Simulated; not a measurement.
# YNb4N: what a guessed cell relaxes into, part 2 of 3

The task: take a trial cell of YNb4N to zero force and stress.

DFT PBE, scalar-relativistic, plane waves, PAW. The steps go on from the part before.

### Step 3. Coarse relaxation

input.yaml

```yaml
crystal:
  lattice:
    - [4.37260228, 0.0, 0.0]
    - [0.0, 4.37260228, 0.0]
    - [0.0, 0.0, 4.37260228]
  atoms:
    - { symbol: "Y", position: [0.5, 0.5, 0.5] }
    - { symbol: Nb, position: [0.148, 0.148, 0.148] }
    - { symbol: Nb, position: [0.148, 0.852, 0.852] }
    - { symbol: Nb, position: [0.852, 0.852, 0.148] }
    - { symbol: Nb, position: [0.852, 0.148, 0.852] }
    - { symbol: "N", position: [0.0, 0.0, 0.0] }
basis:
  ecutwfc: 420
kpoints:
  mp_grid: { grid: [4, 4, 4] }
hamiltonian:
  xc: pbe
scf:
  occupations: { method: gaussian, width: 0.1 }
  lower_state_search: "off"
output:
  forces: true
  stress: true
  eigenvalues: true
relax:
  adjacent_minimum: "off"
  f_tol: 0.04
  max_steps: 70
  cell: { stress_tol: 0.4 }
```

The run is started by

```sh
dft run input.yaml --threads 1 --pin off --max-ram 2560MiB --backend cpu --events-out ev --progress --plain --runs-dir out
```

What it wrote:

```text
Warning: RAYON_NUM_THREADS=1 ignored (pool sized by the plan → 1); use --threads N
Engine: dft, aarch64-unknown-linux-gnu
Pseudopotentials: kind: paw
Pseudopotential: Y, paw, valence charge 11, recommended cutoff 420 eV (normal), Y.paw
Pseudopotential: Nb, paw, valence charge 13, recommended cutoff 420 eV (normal), Nb.paw
Pseudopotential: N, paw, valence charge 5, recommended cutoff 420 eV (normal), N.paw
Functional definition: PBE
  parameter kappa = 0.804
  parameter beta = 0.06672455060314922
  exchange = pbe_x(kappa = kappa, mu = beta*pi^2/3)
  correlation = pbe_c(beta = beta)
Crystal: 6 atoms, lattice volume = 83.603 Å³
Basis set: ecut = 420 eV, 1647 PW (Γ), exchange–correlation on 60×60×60 points (8 copies of the dense FFT grid, shifted against one another)
Bands: 41, of which v1, the nominal top of the filled ones, is band 34 counted from 1 (33 counted from 0)
Symmetry: 24 space group operations
Space group: P-43m (ITA 215), of the structure as read, at distance tolerance 4.4e-5 Å
k-points: 10 of 64 (time reversal used)
Non-local potential: Y, projectors of the file, l = 0: 3, l = 1: 2, l = 2: 2, l = 3: 1
Non-local potential: Nb, projectors of the file, l = 0: 3, l = 1: 2, l = 2: 2, l = 3: 1
Non-local potential: N, projectors of the file, l = 0: 2, l = 1: 2, l = 2: 1
PAW form: soft (Blöchl's): semilocal exchange-correlation on the pseudo side does not see the compensation charge
PAW one-centre angular grid: Y, 590 points (default); XC on 64 Gauss nodes
PAW one-centre angular grid: Nb, 590 points (default); XC on 64 Gauss nodes
PAW one-centre angular grid: N, 110 points (default); XC on 64 Gauss nodes
Initial density: superposition of atomic densities (neutral atoms: chi_scale 0, normalization atom), corrected by the library's trained network
Initial wavefunctions: pseudopotential atomic-orbital guess
Functional: x = pbe(κ = 0.804, μ = 0.2195149727645171), c = pbe(β = 0.06672455060314922)
SCF iter   1: F=—  HF=-25741.896953 eV  |F-HF|=—  |Δ(HF+E_count)|=         —  Δρ=2.55e0  dr2=9.33e3  ethr=1.77e-3  ⟨swp⟩=26.4  Hψ=5899  notcnv=0  defer=3
preconditioner: auto → LDOS  [metal: Δε(μ)=0.065 eV  Ē_g=15.955 eV  σ=0.100 eV  W_gap=0.35  n_scr=26 (ndim 8)  ℏωp=32.0 eV  f_vac=0.468  D(μ)=5.22/eV (n_scr^D=56)  β→1.0]
SCF iter   2: F=—  HF=-23252.337686 eV  |F-HF|=—  |Δ(HF+E_count)|=    2.49e3  Δρ=1.61e0  dr2=3.09e3  ethr=1.77e-3  ⟨swp⟩=16.3  Hψ=6942  notcnv=0  defer=30
preconditioner: auto → Resta (q_TF=auto, 2.636 Å⁻¹)  ε∞=2.8  [insulator: Δε(μ)=3.284 eV  Ē_g=17.974 eV  σ=0.100 eV  W_gap=1.00  n_scr=26 (ndim 8)  ℏωp=24.4 eV  f_vac=0.158  D(μ)=0.00/eV (n_scr^D=0)  ε∞_Penn≈2.8  vacuum switching on, ρ_ref=2.3e-2 e/Å³  β→0.5]
SCF iter   3: F=—  HF=-22399.144233 eV  |F-HF|=—  |Δ(HF+E_count)|=    8.53e2  Δρ=5.94e-1  dr2=6.74e2  ethr=1.77e-3  ⟨swp⟩=16.1  Hψ=5222  notcnv=0  defer=19
SCF iter   4: F=—  HF=-22287.351630 eV  |F-HF|=—  |Δ(HF+E_count)|=    1.12e2  Δρ=2.85e-1  dr2=9.22e1  ethr=1.77e-3  ⟨swp⟩=14.0  Hψ=3307  notcnv=0  defer=21
SCF iter   5: F=—  HF=-22272.758781 eV  |F-HF|=—  |Δ(HF+E_count)|=    1.46e1  Δρ=7.77e-2  dr2=6.93e0  ethr=1.77e-3  ⟨swp⟩=10.1  Hψ=1844  notcnv=0  defer=20
SCF iter   6: F=—  HF=-22273.010882 eV  |F-HF|=—  |Δ(HF+E_count)|=   2.52e-1  Δρ=4.23e-2  dr2=2.16e0  ethr=1.77e-3  ⟨swp⟩=6.5  Hψ=949  notcnv=0  defer=15
SCF iter   7: F=—  HF=-22273.213033 eV  |F-HF|=—  |Δ(HF+E_count)|=   2.02e-1  Δρ=1.33e-2  dr2=1.98e-1  ethr=1.77e-3  ⟨swp⟩=3.6  Hψ=712  notcnv=0  defer=12
SCF iter   8: F=—  HF=-22273.198236 eV  |F-HF|=—  |Δ(HF+E_count)|=   1.48e-2  Δρ=4.05e-3  dr2=1.51e-2  ethr=2.91e-4  ⟨swp⟩=3.7  Hψ=736  notcnv=0  defer=13
SCF iter   9: F=—  HF=-22273.197106 eV  |F-HF|=—  |Δ(HF+E_count)|=   1.13e-3  Δρ=1.19e-3  dr2=2.43e-3  ethr=2.22e-5  ⟨swp⟩=2.3  Hψ=655  notcnv=0  defer=12
SCF iter  10: F=—  HF=-22273.196613 eV  |F-HF|=—  |Δ(HF+E_count)|=   4.93e-4  Δρ=2.58e-4  dr2=8.91e-5  ethr=3.57e-6  ⟨swp⟩=2.1  Hψ=567  notcnv=0  defer=12
SCF iter  11: F=—  HF=-22273.196539 eV  |F-HF|=—  |Δ(HF+E_count)|=   7.40e-5  Δρ=3.98e-5  dr2=2.22e-6  ethr=1.31e-7  ⟨swp⟩=2.6  Hψ=726  notcnv=0  defer=12
SCF iter  12: F=—  HF=-22273.196539 eV  |F-HF|=—  |Δ(HF+E_count)|=   3.30e-7  Δρ=1.32e-5  dr2=1.85e-7  ethr=3.26e-9  ⟨swp⟩=2.9  Hψ=648  notcnv=0  defer=12
SCF iter  13: F=-22273.196539 eV  HF=-22273.196539 eV  |F-HF|=4.31e-9  |Δ(HF+E_count)|=   3.63e-8  Δρ=2.44e-6  dr2=5.60e-9  ethr=1.47e-10  ⟨swp⟩=18.7  Hψ=2627  notcnv=0
SCF 1 converged in 13 iterations: F = -22273.196539 eV  dr2 = 5.60e-9
relax step   1: F+E_penalty+E_count = -22273.19653909 eV  Δ(F+E_penalty+E_count) = +0.000e0 eV  max|allowed force component| = 1.149e2 eV/Å  Δτ_max = 0.0000 Å  P = +594.494 GPa  Ω = 83.603 Å³  (13 SCF iters, dr2 threshold 1.00e-7 eV, accepted)
Crystal: 6 atoms, lattice volume = 87.883 Å³
Basis set: ecut = 420 eV, 1743 PW (Γ), exchange–correlation on 60×60×60 points (8 copies of the dense FFT grid, shifted against one another)
Initial density: handed on by an earlier stage of this run
Initial wavefunctions: those handed on with the density
SCF iter   1: F=—  HF=-22390.109134 eV  |F-HF|=—  |Δ(HF+E_count)|=         —  Δρ=1.70e-1  dr2=5.23e1  ethr=3.10e-3  ⟨swp⟩=8.3  Hψ=1882  notcnv=0
preconditioner: auto → Resta (q_TF=auto, 2.614 Å⁻¹)  ε∞=14.2  [insulator: Δε(μ)=0.139 eV  Ē_g=5.763 eV  σ=0.100 eV  W_gap=0.51  n_scr=26 (ndim 8)  ℏωp=21.0 eV  f_vac=0.000  D(μ)=5.10/eV (n_scr^D=56)  ε∞_Penn≈14.2]
SCF iter   2: F=—  HF=-22381.066449 eV  |F-HF|=—  |Δ(HF+E_count)|=    9.04e0  Δρ=3.16e-2  dr2=1.08e0  ethr=3.10e-3  ⟨swp⟩=3.9  Hψ=1107  notcnv=0  defer=15
preconditioner: auto → Kerker (q_TF=auto, 2.614 Å⁻¹)  [metal: Δε(μ)=0.086 eV  Ē_g=9.727 eV  σ=0.100 eV  W_gap=0.41  n_scr=26 (ndim 8)  ℏωp=23.1 eV  f_vac=0.000  D(μ)=7.05/eV (n_scr^D=80)]
SCF iter   3: F=—  HF=-22380.884010 eV  |F-HF|=—  |Δ(HF+E_count)|=   1.82e-1  Δρ=1.43e-2  dr2=2.00e-1  ethr=1.60e-3  ⟨swp⟩=2.1  Hψ=686  notcnv=0  defer=16
SCF iter   4: F=—  HF=-22380.835880 eV  |F-HF|=—  |Δ(HF+E_count)|=   4.81e-2  Δρ=2.40e-3  dr2=5.65e-3  ethr=2.94e-4  ⟨swp⟩=2.4  Hψ=676  notcnv=0  defer=16
SCF iter   5: F=—  HF=-22380.835305 eV  |F-HF|=—  |Δ(HF+E_count)|=   5.75e-4  Δρ=5.93e-4  dr2=2.32e-4  ethr=8.30e-6  ⟨swp⟩=2.7  Hψ=649  notcnv=0  defer=16
SCF iter   6: F=—  HF=-22380.835295 eV  |F-HF|=—  |Δ(HF+E_count)|=   9.58e-6  Δρ=1.50e-4  dr2=1.59e-5  ethr=3.42e-7  ⟨swp⟩=2.1  Hψ=682  notcnv=0  defer=16
SCF iter   7: F=—  HF=-22380.835296 eV  |F-HF|=—  |Δ(HF+E_count)|=   1.12e-6  Δρ=3.07e-5  dr2=8.50e-7  ethr=2.34e-8  ⟨swp⟩=2.0  Hψ=694  notcnv=0  defer=16
SCF iter   8: F=-22380.835296 eV  HF=-22380.835296 eV  |F-HF|=1.50e-9  |Δ(HF+E_count)|=   6.33e-8  Δρ=6.04e-6  dr2=3.23e-8  ethr=8.82e-10  ⟨swp⟩=10.9  Hψ=1793  notcnv=0
SCF 2 converged in 8 iterations: F = -22380.835296 eV  dr2 = 3.23e-8
relax step   2: F+E_penalty+E_count = -22380.83529605 eV  Δ(F+E_penalty+E_count) = -1.076e2 eV  max|allowed force component| = 4.099e1 eV/Å  Δτ_max = 0.1953 Å  P = +254.948 GPa  Ω = 87.883 Å³  energy of the carried Pulay correction = -2.726e-2 eV  (8 SCF iters, dr2 threshold 6.00e-7 eV, accepted)
Crystal: 6 atoms, lattice volume = 101.117 Å³
Basis set: ecut = 420 eV, 1935 PW (Γ), exchange–correlation on 60×60×60 points (8 copies of the dense FFT grid, shifted against one another)
SCF iter   1: F=—  HF=-22412.801229 eV  |F-HF|=—  |Δ(HF+E_count)|=         —  Δρ=7.39e-2  dr2=9.69e0  ethr=3.10e-3  ⟨swp⟩=8.4  Hψ=1633  notcnv=0
preconditioner: auto → Kerker (q_TF=auto, 2.554 Å⁻¹)  [metal: Δε(μ)=0.069 eV  Ē_g=5.592 eV  σ=0.100 eV  W_gap=0.37  n_scr=26 (ndim 8)  ℏωp=19.5 eV  f_vac=0.000  D(μ)=8.86/eV (n_scr^D=92)]
SCF iter   2: F=—  HF=-22411.102360 eV  |F-HF|=—  |Δ(HF+E_count)|=    1.70e0  Δρ=1.76e-2  dr2=6.18e-1  ethr=3.10e-3  ⟨swp⟩=2.9  Hψ=862  notcnv=0  defer=14
SCF iter   3: F=—  HF=-22410.987206 eV  |F-HF|=—  |Δ(HF+E_count)|=   1.15e-1  Δρ=5.28e-3  dr2=3.90e-2  ethr=9.09e-4  ⟨swp⟩=2.2  Hψ=687  notcnv=0  defer=15
SCF iter   4: F=—  HF=-22410.976815 eV  |F-HF|=—  |Δ(HF+E_count)|=   1.04e-2  Δρ=1.02e-3  dr2=1.49e-3  ethr=5.74e-5  ⟨swp⟩=2.0  Hψ=495  notcnv=0  defer=15
SCF iter   5: F=—  HF=-22410.976676 eV  |F-HF|=—  |Δ(HF+E_count)|=   1.39e-4  Δρ=3.77e-4  dr2=1.91e-4  ethr=2.19e-6  ⟨swp⟩=2.0  Hψ=557  notcnv=0  defer=15
SCF iter   6: F=—  HF=-22410.976461 eV  |F-HF|=—  |Δ(HF+E_count)|=   2.15e-4  Δρ=1.11e-4  dr2=1.16e-5  ethr=2.82e-7  ⟨swp⟩=2.0  Hψ=677  notcnv=0  defer=15
SCF iter   7: F=—  HF=-22410.976462 eV  |F-HF|=—  |Δ(HF+E_count)|=   3.10e-7  Δρ=2.23e-5  dr2=6.24e-7  ethr=1.71e-8  ⟨swp⟩=2.4  Hψ=683  notcnv=0  defer=15
SCF iter   8: F=-22410.976461 eV  HF=-22410.976461 eV  |F-HF|=6.94e-9  |Δ(HF+E_count)|=   3.88e-8  Δρ=4.71e-6  dr2=2.57e-8  ethr=8.82e-10  ⟨swp⟩=10.3  Hψ=1690  notcnv=0
SCF 3 converged in 8 iterations: F = -22410.976461 eV  dr2 = 2.57e-8
relax step   3: F+E_penalty+E_count = -22410.97646146 eV  Δ(F+E_penalty+E_count) = -3.014e1 eV  max|allowed force component| = 2.162e1 eV/Å  Δτ_max = 0.0688 Å  P = +125.302 GPa  Ω = 101.117 Å³  energy of the carried Pulay correction = -1.036e-1 eV  (8 SCF iters, dr2 threshold 6.00e-7 eV, accepted)
[... 12 lines left out ...]
relax step   4: F+E_penalty+E_count = -22432.58009942 eV  Δ(F+E_penalty+E_count) = -2.160e1 eV  max|allowed force component| = 2.785e0 eV/Å  Δτ_max = 0.1988 Å  P = +21.832 GPa  Ω = 116.031 Å³  energy of the carried Pulay correction = -1.777e-1 eV  (8 SCF iters, dr2 threshold 6.00e-7 eV, accepted)
[... 11 lines left out ...]
relax step   5: F+E_penalty+E_count = -22433.53101027 eV  Δ(F+E_penalty+E_count) = -9.509e-1 eV  max|allowed force component| = 9.674e-1 eV/Å  Δτ_max = 0.0976 Å  P = -6.823 GPa  Ω = 131.684 Å³  energy of the carried Pulay correction = -2.446e-1 eV  (7 SCF iters, dr2 threshold 6.00e-7 eV, accepted)
[... 11 lines left out ...]
relax step   6: F+E_penalty+E_count = -22433.79253011 eV  Δ(F+E_penalty+E_count) = -2.615e-1 eV  max|allowed force component| = 2.446e-1 eV/Å  Δτ_max = 0.0427 Å  P = +2.350 GPa  Ω = 125.324 Å³  energy of the carried Pulay correction = -2.186e-1 eV  (6 SCF iters, dr2 threshold 6.00e-7 eV, accepted)
[... 12 lines left out ...]
relax step   7: F+E_penalty+E_count = -22433.80435911 eV  Δ(F+E_penalty+E_count) = -1.183e-2 eV  max|allowed force component| = 7.306e-3 eV/Å  Δτ_max = 0.0069 Å  P = +0.225 GPa  Ω = 126.749 Å³  energy of the carried Pulay correction = -2.246e-1 eV  (6 SCF iters, dr2 threshold 6.00e-7 eV, accepted)
[... 11 lines left out ...]
relax step   8: F+E_penalty+E_count = -22434.00483151 eV  Δ(F+E_penalty+E_count) = -2.005e-1 eV  max|allowed force component| = 8.555e-3 eV/Å  Δτ_max = 0.0000 Å  P = +1.570 GPa  Ω = 126.749 Å³  stress off target by 1.57e0 GPa  SCF on the basis re-selected at this cell (its energy is not comparable with the rows above)  (6 SCF iters)
[... 11 lines left out ...]
relax step   9: F+E_penalty+E_count = -22434.01577213 eV  Δ(F+E_penalty+E_count) = -1.094e-2 eV  max|allowed force component| = 1.332e-2 eV/Å  Δτ_max = 0.0081 Å  P = +0.235 GPa  Ω = 129.089 Å³  energy of the carried Pulay correction = -1.242e-3 eV  (6 SCF iters, dr2 threshold 6.00e-7 eV, accepted)
iter 1 solved again at ethr=6.26e-8 eV; its pass at ethr=3.10e-3 eV (dr2=4.26e-5 eV) is discarded
SCF iter   1: F=—  HF=-22434.017130 eV  |F-HF|=—  |Δ(HF+E_count)|=         —  Δρ=5.39e-5  dr2=5.31e-7  ethr=6.26e-8  ⟨swp⟩=3.5  Hψ=2708  notcnv=0
preconditioner: auto → Kerker (q_TF=auto, 2.452 Å⁻¹)  [metal: Δε(μ)=0.009 eV  Ē_g=4.483 eV  σ=0.100 eV  W_gap=0.05  n_scr=26 (ndim 8)  ℏωp=17.3 eV  f_vac=0.000  D(μ)=12.76/eV (n_scr^D=170)]
SCF iter   2: F=—  HF=-22434.017169 eV  |F-HF|=—  |Δ(HF+E_count)|=   3.93e-5  Δρ=2.77e-5  dr2=1.45e-7  ethr=7.80e-10  ⟨swp⟩=2.0  Hψ=507  notcnv=0
SCF iter   3: F=—  HF=-22434.017170 eV  |F-HF|=—  |Δ(HF+E_count)|=   9.82e-7  Δρ=3.93e-6  dr2=7.16e-9  ethr=2.13e-10  ⟨swp⟩=2.1  Hψ=523  notcnv=0
iter 4 did not close the SCF: its close was put off for the readings that it lacked (scf_convergence_deferred on its scf_iter line)
SCF iter   4: F=-22434.017170 eV  HF=-22434.017170 eV  |F-HF|=1.02e-10  |Δ(HF+E_count)|=   9.49e-9  Δρ=7.96e-7  dr2=1.12e-9  ethr=1.05e-11  ⟨swp⟩=2.0  Hψ=488  notcnv=0
iter 5 did not close the SCF: its close was put off for the readings that it lacked (scf_convergence_deferred on its scf_iter line)
SCF iter   5: F=-22434.017170 eV  HF=-22434.017170 eV  |F-HF|=3.64e-12  |Δ(HF+E_count)|=  2.58e-10  Δρ=1.33e-7  dr2=3.39e-11  ethr=1.65e-12  ⟨swp⟩=2.2  Hψ=532  notcnv=0
SCF iter   6: F=-22434.017170 eV  HF=-22434.017170 eV  |F-HF|=3.64e-12  |Δ(HF+E_count)|=  1.09e-11  Δρ=3.32e-8  dr2=1.07e-12  ethr=1.00e-12  ⟨swp⟩=2.1  Hψ=946  notcnv=0
SCF 10 converged in 6 iterations: F = -22434.017170 eV  dr2 = 1.07e-12
relax step  10: F+E_penalty+E_count = -22434.01717047 eV  Δ(F+E_penalty+E_count) = -1.398e-3 eV  max|allowed force component| = 1.316e-2 eV/Å  Δτ_max = 0.0000 Å  P = +0.246 GPa  Ω = 129.089 Å³  stress off target by 2.46e-1 GPa  SCF on the basis re-selected at this cell (its energy is not comparable with the rows above)  (6 SCF iters)
basis re-selected at this cell: Δ(F+E_penalty+E_count) = -1.398e-3 eV, ΔP = +0.012 GPa vs the last step (what re-selecting the basis moved, of the pressure what is left beyond the Pulay correction that the steps carried, after the strain that the cell walked since its last selection, with what the two solves' SCF thresholds leave and, on support functions, any second-order correction that the steps lacked; it is no measure of the basis error at this ecutwfc). This SCF's stress stands 2.46e-1 GPa from its target on what of the cell is left free (relax.cell.stress_tol is 4.00e-1 GPa) and its largest allowed force component is 1.32e-2 eV/Å (relax.f_tol is 4.00e-2 eV/Å): within both
SCF converged after 6 iterations
Free energy (F): -22434.017170 eV
Harris-Foulkes:  -22434.017170 eV  (|F-HF|=3.64e-12)
Internal energy: -22433.953349 eV  (E = F + TS)
E sigma→0 (E₀):  -22433.985260 eV
Entropy (-TS):   -0.063822 eV (-10.637 meV/atom)
Fermi energy:    12.612123 eV
--- Per-component energies (eV) ---
  E_band       = -665.736750
  E_kinetic    = 2015.979804
  E_local      = -4863.365034  (includes V_loc(G=0)·N_el)
  E_nonlocal   = 583.994490
  E_hartree    = 1611.401076
  E_xc         = -929.931228
  E_vxc        = -1120.029200  (∫ρ·V_xc dr)
  E_paw        = -15248.934631  (= ΣΔE_a)
  E_vpaw       = -505.119117  (= ΣTr[D̂ρ^β])
  E_aug_tail   = 0.000136  (compensation charges beyond the density's cutoff)
  E_ewald      = -5603.097962
  E_smearing   = -0.063822  (= −TS)
  E_closure    = -0.000000  (closes the sum)
  Σ components = -22434.017170   (vs F -22434.017170, Δ=0.00e0)
--- Forces (eV/Å), atoms counted from 1 ---
  atom   1  Y     -0.00000000    -0.00000000     0.00000000
  atom   2  Nb     0.01316122     0.01316122     0.01316122
  atom   3  Nb     0.01316122    -0.01316122    -0.01316122
  atom   4  Nb    -0.01316122    -0.01316122     0.01316122
  atom   5  Nb    -0.01316122     0.01316122    -0.01316122
  atom   6  N      0.00000000     0.00000000     0.00000000
  max |Σ_I F_I| component: 8.53e-17 eV/Å
--- Stress (GPa, compression-positive) ---
        0.246056       0.000000      -0.000000
        0.000000       0.246056      -0.000000
        0.000000      -0.000000       0.246056
  P = ⅓ Tr σ = 0.2461 GPa (2.461 kbar)
--- Band table (eV; the first three rows and the last of 10) ---
  k-point 0: bands = ["-42.8710", "-42.8016", "-42.8016", "-42.8016", "-29.6365", "-19.7747", "-19.3235", "-19.3235", "-19.3235", "-18.8982", "-18.8982", "-18.7342", "-18.7342", "-18.7342", "-18.7196", "-18.7196", "-18.7196", "-9.7606", "-9.7606", "-9.7606", "-3.1122", "6.1800", "6.1800", "6.1800", "7.9540", "9.8064", "9.8064", "10.1490", "10.1490", "10.1490", "12.0071", "12.0071", "13.0306", "13.0306", "13.0306", "13.8386", "14.0894", "14.0894", "14.0894", "14.4619", "14.4619"]
  k-point 1: bands = ["-42.8667", "-42.8060", "-42.8016", "-42.8016", "-29.6357", "-19.8607", "-19.3215", "-19.3215", "-19.2316", "-18.8864", "-18.8763", "-18.7553", "-18.7527", "-18.7527", "-18.7317", "-18.7046", "-18.7046", "-9.7891", "-9.7567", "-9.7567", "-3.0730", "6.0796", "6.1288", "6.1288", "8.3901", "9.9493", "10.0176", "10.5506", "10.5830", "10.5830", "11.6566", "11.7891", "12.2416", "13.0482", "13.0482", "13.3070", "13.7103", "13.7103", "13.7404", "14.2146", "14.2594"]
  k-point 2: bands = ["-42.8615", "-42.8112", "-42.8016", "-42.8016", "-29.6350", "-19.9264", "-19.3194", "-19.3194", "-19.1619", "-18.8724", "-18.8283", "-18.8005", "-18.7637", "-18.7637", "-18.7461", "-18.6973", "-18.6973", "-9.8174", "-9.7528", "-9.7528", "-3.0341", "5.9958", "6.0808", "6.0808", "9.2277", "9.6449", "10.3647", "11.1072", "11.3196", "11.3196", "11.3227", "11.5113", "11.6176", "12.4337", "12.4337", "12.8765", "13.1438", "13.8426", "13.8426", "14.0061", "14.1759"]
  k-point 9: bands = ["-42.8555", "-42.8067", "-42.8067", "-42.8067", "-29.6367", "-19.7797", "-19.3399", "-19.3399", "-19.3399", "-18.8464", "-18.8464", "-18.8464", "-18.7648", "-18.7648", "-18.6821", "-18.6821", "-18.6821", "-9.7612", "-9.7612", "-9.7612", "-3.0938", "6.2455", "6.2455", "6.2455", "10.1368", "10.1368", "10.1368", "10.7833", "10.7833", "11.5781", "11.5781", "11.5781", "12.6178", "12.6178", "12.6178", "12.6272", "12.9046", "12.9046", "12.9046", "14.4016", "14.4016"]
--- Relaxed structure (8 steps of the walk, 8 accepted, 2 SCFs on fresh bases) ---
  F+E_penalty+E_count = -22434.01717047 eV   max|allowed force component| = 1.316e-2 eV/Å   (the final SCF, on the basis selected at the relaxed cell)
  cell:  # Å, volume = 129.0894 Å³
    - [5.053940797628959, 1.0271626370065259e-33, -1.1684035533511492e-32]
    - [-1.5407439555097885e-33, 5.053940797628958, -4.81488539853035e-33]
    - [-7.575375802991817e-33, -4.814876216036777e-33, 5.053940797628958]
  atoms:
    - { symbol: Y, position: [0.5, 0.5, 0.5] }
    - { symbol: Nb, position: [0.21622024594279937, 0.21622024594279937, 0.21622024594279937] }
    - { symbol: Nb, position: [0.21622024594279937, 0.7837797540572006, 0.7837797540572006] }
    - { symbol: Nb, position: [0.7837797540572007, 0.7837797540572006, 0.21622024594279937] }
    - { symbol: Nb, position: [0.7837797540572007, 0.21622024594279937, 0.7837797540572006] }
    - { symbol: N, position: [-2.9754423651414373e-19, 1.2893583582279566e-18, 4.959070608569067e-19] }
```

Run time: 54 s. Hardware: 1 thread of Arm Neoverse V1, shared host; peak memory 0.37 GiB.

Relaxation path:

| step | E - E(step 1) (eV/cell) | largest force component (eV/Å) | pressure (GPa) | volume (Å³) |
| --- | --- | --- | --- | --- |
| 1 | 0.0000 | 114.9284 | 594.49 | 83.60 |
| 2 | -107.6388 | 40.9898 | 254.95 | 87.88 |
| 3 | -137.7799 | 21.6191 | 125.30 | 101.12 |
| 4 | -159.3836 | 2.7855 | 21.83 | 116.03 |
| 5 | -160.3345 | 0.9674 | -6.82 | 131.68 |
| 6 | -160.5960 | 0.2446 | 2.35 | 125.32 |
| 7 | -160.6078 | 0.0073 | 0.22 | 126.75 |
| 8 | -160.8083 | 0.0086 | 1.57 | 126.75 |
| 9 | -160.8192 | 0.0133 | 0.23 | 129.09 |
| 10 | -160.8206 | 0.0132 | 0.25 | 129.09 |

Step 1 is the start. Steps 8, 10 each repeat the geometry before them on a plane-wave basis chosen anew, so the energy can jump there without any move.

|  | before | after | change |
| --- | --- | --- | --- |
| a (Å) | 4.373 | 5.054 | +15.6 % |
| b (Å) | 4.373 | 5.054 | +15.6 % |
| c (Å) | 4.373 | 5.054 | +15.6 % |
| volume (Å³/atom) | 13.93 | 21.51 | +54.4 % |
| shortest distance (Å) | 1.121 | 1.893 | +68.9 % |
| space group (0.01 Å) | P-43m | P-43m | same |

Forces and stress were held to the start's 24 operations: a distortion of lower symmetry was not tested.

(Continued in part 3 of 3.)
